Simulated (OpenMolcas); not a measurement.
# Fe⁴⁺ among point charges: CASSCF and CASPT2 levels and susceptibility, part 2 of 2

How does a field of 4 point charges split the states of Fe⁴⁺, and what χT follows?

OpenMolcas 26.06; ANO-RCC-VDZP, DKH2, active space 4 electrons in 5 orbitals (3d), orbitals: per spin and parity. Surroundings: 4 point charges of -0.75 e arranged as a tetrahedron (Td), 1.97 Å from the ion. Earlier steps stand in the parts before.

## 7. CASPT2: IPEA 0.25, imaginary shift 0.1 (closed shells correlated: 3s 3p)

Input file a.inp:

```
>>> COPY JOB001 $Project.JobIph
&CASPT2
Multistate=5 1 2 3 4 5
NoMult
Frozen=5
IPEA=0.25
Imaginary=0.1
MaxIter=60
WThr=0.0 0.3 0.05
PrWF=0.5
NoMix
>>> COPY JOB002 $Project.JobIph
&CASPT2
Multistate=45 1 2 3 4 5 6 7 8 9 10 11 12 13 14 15 16 17 18 19 20 21 22
23 24 25 26 27 28 29 30 31 32 33 34 35 36 37 38 39 40 41 42 43 44 45
NoMult
Frozen=5
IPEA=0.25
Imaginary=0.1
MaxIter=60
WThr=0.0 0.3 0.05
PrWF=0.5
NoMix
>>> COPY JOB003 $Project.JobIph
&CASPT2
Multistate=50 1 2 3 4 5 6 7 8 9 10 11 12 13 14 15 16 17 18 19 20 21 22
23 24 25 26 27 28 29 30 31 32 33 34 35 36 37 38 39 40 41 42 43 44 45 46
47 48 49 50
NoMult
Frozen=5
IPEA=0.25
Imaginary=0.1
MaxIter=60
WThr=0.0 0.3 0.05
PrWF=0.5
NoMix
```

Log:

```text
Orbital specifications:
      -----------------------

      Symmetry species                           1
                                                 a
      Frozen orbitals                            5
      Inactive orbitals                          4
      Active orbitals                            5
      Secondary orbitals                        20
      Deleted orbitals                           0
      Number of basis functions                 34
Type of calculation                        SS-CASPT2
      Fock operator                              state-specific
      IPEA shift                                 0.25
      Real shift                                 0.00
      Imaginary shift                            0.10
      The input orbitals will be transformed to quasi-canonical
Reference energy:       -1270.7220328999
      E2 (Non-variational):      -0.2290593804
      Shift correction:          -0.0000468073
      E2 (Variational):          -0.2291061878
      Total energy:           -1270.9511390877
      Residual norm:              0.0000002297
      Reference weight:           0.96954
      Contributions to the CASPT2 correlation energy
      Active & Virtual Only:         -0.0245760842
      One Inactive Excited:          -0.1138206198
      Two Inactive Excited:          -0.0906626765
Reference energy:       -1270.7220328999
      E2 (Non-variational):      -0.2290081010
      Shift correction:          -0.0000467324
      E2 (Variational):          -0.2290548334
      Total energy:           -1270.9510877333
      Residual norm:              0.0000002291
      Reference weight:           0.96956
      Contributions to the CASPT2 correlation energy
      Active & Virtual Only:         -0.0245761601
      One Inactive Excited:          -0.1137678820
      Two Inactive Excited:          -0.0906640590
::    CASPT2 Root  1     Total energy:  -1270.95113909
::    CASPT2 Root  2     Total energy:  -1270.95108773
::    CASPT2 Root  3     Total energy:  -1270.95113766
::    CASPT2 Root  4     Total energy:  -1270.94931319
::    CASPT2 Root  5     Total energy:  -1270.94925195
Orbital specifications:
      -----------------------

      Symmetry species                           1
                                                 a
      Frozen orbitals                            5
      Inactive orbitals                          4
      Active orbitals                            5
      Secondary orbitals                        20
      Deleted orbitals                           0
      Number of basis functions                 34
Type of calculation                        SS-CASPT2
      Fock operator                              state-specific
      IPEA shift                                 0.25
      Real shift                                 0.00
      Imaginary shift                            0.10
      The input orbitals will be transformed to quasi-canonical
Reference energy:       -1270.6010751433
      E2 (Non-variational):      -0.2306695044
      Shift correction:          -0.0000495793
      E2 (Variational):          -0.2307190837
      Total energy:           -1270.8317942270
      Residual norm:              0.0000001158
      Reference weight:           0.96899
      Contributions to the CASPT2 correlation energy
      Active & Virtual Only:         -0.0230122189
      One Inactive Excited:          -0.1226076820
      Two Inactive Excited:          -0.0850496035
Reference energy:       -1270.6010751433
      E2 (Non-variational):      -0.2306857175
      Shift correction:          -0.0000495478
      E2 (Variational):          -0.2307352653
      Total energy:           -1270.8318104087
      Residual norm:              0.0000001163
      Reference weight:           0.96899
      Contributions to the CASPT2 correlation energy
      Active & Virtual Only:         -0.0230104530
      One Inactive Excited:          -0.1225979554
      Two Inactive Excited:          -0.0850773092
::    CASPT2 Root  1     Total energy:  -1270.83179423
::    CASPT2 Root  2     Total energy:  -1270.83181041
::    CASPT2 Root  3     Total energy:  -1270.83179703
::    CASPT2 Root  4     Total energy:  -1270.83131650
::    CASPT2 Root  5     Total energy:  -1270.83121428
::    CASPT2 Root  6     Total energy:  -1270.83127842
::    CASPT2 Root  7     Total energy:  -1270.83023637
::    CASPT2 Root  8     Total energy:  -1270.83056197
::    CASPT2 Root  9     Total energy:  -1270.83045670
::    CASPT2 Root 10     Total energy:  -1270.83047813
::    CASPT2 Root 11     Total energy:  -1270.83049929
::    CASPT2 Root 12     Total energy:  -1270.83138746
::    CASPT2 Root 13     Total energy:  -1270.83137735
::    CASPT2 Root 14     Total energy:  -1270.83141492
::    CASPT2 Root 15     Total energy:  -1270.82432268
::    CASPT2 Root 16     Total energy:  -1270.82418744
::    CASPT2 Root 17     Total energy:  -1270.82432224
::    CASPT2 Root 18     Total energy:  -1270.82375097
::    CASPT2 Root 19     Total energy:  -1270.82370723
::    CASPT2 Root 20     Total energy:  -1270.82372726
::    CASPT2 Root 21     Total energy:  -1270.82295278
::    CASPT2 Root 22     Total energy:  -1270.80921900
::    CASPT2 Root 23     Total energy:  -1270.80931108
::    CASPT2 Root 24     Total energy:  -1270.80928866
::    CASPT2 Root 25     Total energy:  -1270.80803303
::    CASPT2 Root 26     Total energy:  -1270.80776683
::    CASPT2 Root 27     Total energy:  -1270.80769149
::    CASPT2 Root 28     Total energy:  -1270.80760332
::    CASPT2 Root 29     Total energy:  -1270.80750241
::    CASPT2 Root 30     Total energy:  -1270.80706895
Orbital specifications:
      -----------------------

      Symmetry species                           1
                                                 a
      Frozen orbitals                            5
      Inactive orbitals                          4
      Active orbitals                            5
      Secondary orbitals                        20
      Deleted orbitals                           0
      Number of basis functions                 34
Type of calculation                        SS-CASPT2
      Fock operator                              state-specific
      IPEA shift                                 0.25
      Real shift                                 0.00
      Imaginary shift                            0.10
      The input orbitals will be transformed to quasi-canonical
Reference energy:       -1270.5414002900
      E2 (Non-variational):      -0.2297985535
      Shift correction:          -0.0000479360
      E2 (Variational):          -0.2298464896
      Total energy:           -1270.7712467795
      Residual norm:              0.0000000819
      Reference weight:           0.96948
      Contributions to the CASPT2 correlation energy
      Active & Virtual Only:         -0.0214780848
      One Inactive Excited:          -0.1267078024
      Two Inactive Excited:          -0.0816126663
Reference energy:       -1270.5408773478
      E2 (Non-variational):      -0.2310338864
      Shift correction:          -0.0000487365
      E2 (Variational):          -0.2310826228
      Total energy:           -1270.7719599706
      Residual norm:              0.0000000854
      Reference weight:           0.96911
      Contributions to the CASPT2 correlation energy
      Active & Virtual Only:         -0.0216485228
      One Inactive Excited:          -0.1277769689
      Two Inactive Excited:          -0.0816083947
::    CASPT2 Root  1     Total energy:  -1270.77124678
::    CASPT2 Root  2     Total energy:  -1270.77195997
::    CASPT2 Root  3     Total energy:  -1270.77185029
::    CASPT2 Root  4     Total energy:  -1270.77180287
::    CASPT2 Root  5     Total energy:  -1270.77134534
::    CASPT2 Root  6     Total energy:  -1270.77126901
::    CASPT2 Root  7     Total energy:  -1270.77125047
::    CASPT2 Root  8     Total energy:  -1270.77132162
::    CASPT2 Root  9     Total energy:  -1270.77006021
::    CASPT2 Root 10     Total energy:  -1270.76970097
::    CASPT2 Root 11     Total energy:  -1270.76992165
::    CASPT2 Root 12     Total energy:  -1270.76986564
::    CASPT2 Root 13     Total energy:  -1270.76980798
::    CASPT2 Root 14     Total energy:  -1270.77885968
::    CASPT2 Root 15     Total energy:  -1270.77927446
::    CASPT2 Root 16     Total energy:  -1270.77844895
::    CASPT2 Root 17     Total energy:  -1270.77819335
::    CASPT2 Root 18     Total energy:  -1270.77760946
::    CASPT2 Root 19     Total energy:  -1270.77740813
::    CASPT2 Root 20     Total energy:  -1270.77497025
::    CASPT2 Root 21     Total energy:  -1270.77505956
::    CASPT2 Root 22     Total energy:  -1270.77500046
::    CASPT2 Root 23     Total energy:  -1270.76505144
::    CASPT2 Root 24     Total energy:  -1270.72941589
::    CASPT2 Root 25     Total energy:  -1270.72948892
::    CASPT2 Root 26     Total energy:  -1270.72947457
::    CASPT2 Root 27     Total energy:  -1270.72707255
::    CASPT2 Root 28     Total energy:  -1270.72673598
::    CASPT2 Root 29     Total energy:  -1270.69900237
::    CASPT2 Root 30     Total energy:  -1270.69769996
```

This run: 6.7 s of run time, 1 thread, shared host.

SS-CASPT2: lowest energy less the reference's lowest, -0.2291 hartree; reference weights 0.958 to 0.970.

States without spin-orbit coupling:

| state | degeneracy | E (cm-1) | free-ion L (%) |
| --- | --- | --- | --- |
| 5T2 | 3 | 0 | D (100) |
| 5E | 2 | 404 | D (100) |
| 3T1 | 3 | 26188 | H (99) |
| 3T1 | 3 | 26277 | P (94) |
| 3T2 | 3 | 26304 | H (100) |
| 3T1 | 3 | 26478 | H (99) |
| 3E | 2 | 26495 | H (100) |
| 3T1 | 3 | 27839 | F (94) |
| 3T2 | 3 | 27960 | F (99) |
| 3A2 | 1 | 28130 | F (100) |
| 3T2 | 3 | 31132 | G (100) |
| 3E | 2 | 31433 | G (100) |
| 3T1 | 3 | 31500 | G (99) |
| 3A1 | 1 | 31616 | G (100) |
| 1A1 | 1 | 37807 | G (96) |
| 1T1 | 3 | 37856 | G (98) |
| 1E | 2 | 38104 | G (99) |
| 3T2 | 3 | 38249 | D (100) |
| 3E | 2 | 38482 | D (100) |
| 1T2 | 3 | 38652 | G (99) |
| 1T1 | 3 | 39341 | I (98) |
| 1A2 | 1 | 39462 | I (100) |
| 1T2 | 3 | 39469 | I (100) |
| 1A1 | 1 | 39478 | I (96) |

With spin-orbit coupling:

```csv
E (cm-1),Degeneracy,Label,2S+1
0,1,A1,5
150,3,T1,5
380,3,T2,5
500,2,E,5
770,3,T1,5
920,3,T2,5
1140,1,A2,5
1410,3,T2,5
1480,2,E,5
1510,3,T1,5
1530,1,A1,5
25380,1,A1,3
26280,3,T1,3
26500,1,A1,3
26560,3,T1,3
26600,2,E,3
26770,3,T2,3
26900,3,T1,3
26900,3,T2,3
27050,2,E,3
27080,3,T1,3
27220,2,E,3
27250,3,T2,3
27300,1,A2,3
```

Powder χT (cm³ K/mol): 0.02 at 2 K, 0.04 at 5 K, 0.08 at 10 K, 0.15 at 20 K, 0.39 at 50 K, 0.71 at 100 K, 0.93 at 150 K, 1.10 at 200 K, 1.25 at 250 K, 1.39 at 300 K.

A ligand-field fit to the states below 45000 cm-1 gives 10Dq = -387 cm-1, B = 1149 cm-1 and C = 4982 cm-1 (C/B = 4.34), with a deviation of 1151 cm-1.

## 8. The methods side by side

A. CASSCF
B. SS-CASPT2, IPEA 0.25, imaginary shift 0.1 (closed shells correlated: 3s 3p)

| method | ground state | first state of that spin (cm-1) | first gap with spin-orbit (cm-1) | χT at 300 K |
| --- | --- | --- | --- | --- |
| A | 5T2 | 5E 377.8 | 145.1 | 1.39 |
| B | 5T2 | 5E 403.6 | 146.4 | 1.39 |

## 9. Summary of results

This closing draws on all 2 parts.

| quantity | value |
| --- | --- |
| method | SS-CASPT2, IPEA 0.25, imaginary shift 0.1 (closed shells correlated: 3s 3p) |
| spin-free ground state | 5T2, 3-fold in its orbital part |
| first state of the same spin within the active space | 5E at 404 cm⁻¹ |
| lowest level | 1-fold A1 |
| next level | 146.4 cm⁻¹ |
| χT at 300 K | 1.39 cm³ K/mol |
| effective moment at 300 K | 3.33 μB |

Cost by method:

| method | time of its own steps | time with the reference |
| --- | --- | --- |
| A. CASSCF | 26 s | 26 s |
| B. SS-CASPT2, IPEA 0.25, imaginary shift 0.1, +3s 3p | 6.7 s | 33 s |

Times are of one thread on a shared host.

The spin-free ground state (5T2) comes to 100 % from free-ion D terms and keeps the highest spin of the shell. χT at 300 K is 1.39, against 3.01 cm³ K/mol for the spin alone, so spin-orbit coupling lowers it. An active space of the d shell alone favours high spin; real ions in strong fields can be low spin. A ligand-field fit to the states below 45000 cm-1 gives 10Dq = -387 cm-1, B = 1149 cm-1 and C = 4982 cm-1 (C/B = 4.34), with a deviation of 1151 cm-1. CASPT2 does not keep the components of a term degenerate, and the means are used. The field of point charges can differ much from that of real complexes. Point charges carry no covalency, so the field is a model and not that of real ligands.

Of two timed runs behind this, the shorter took 6.7 s of wall time and the longer 26 s, on one thread (processor not recorded).
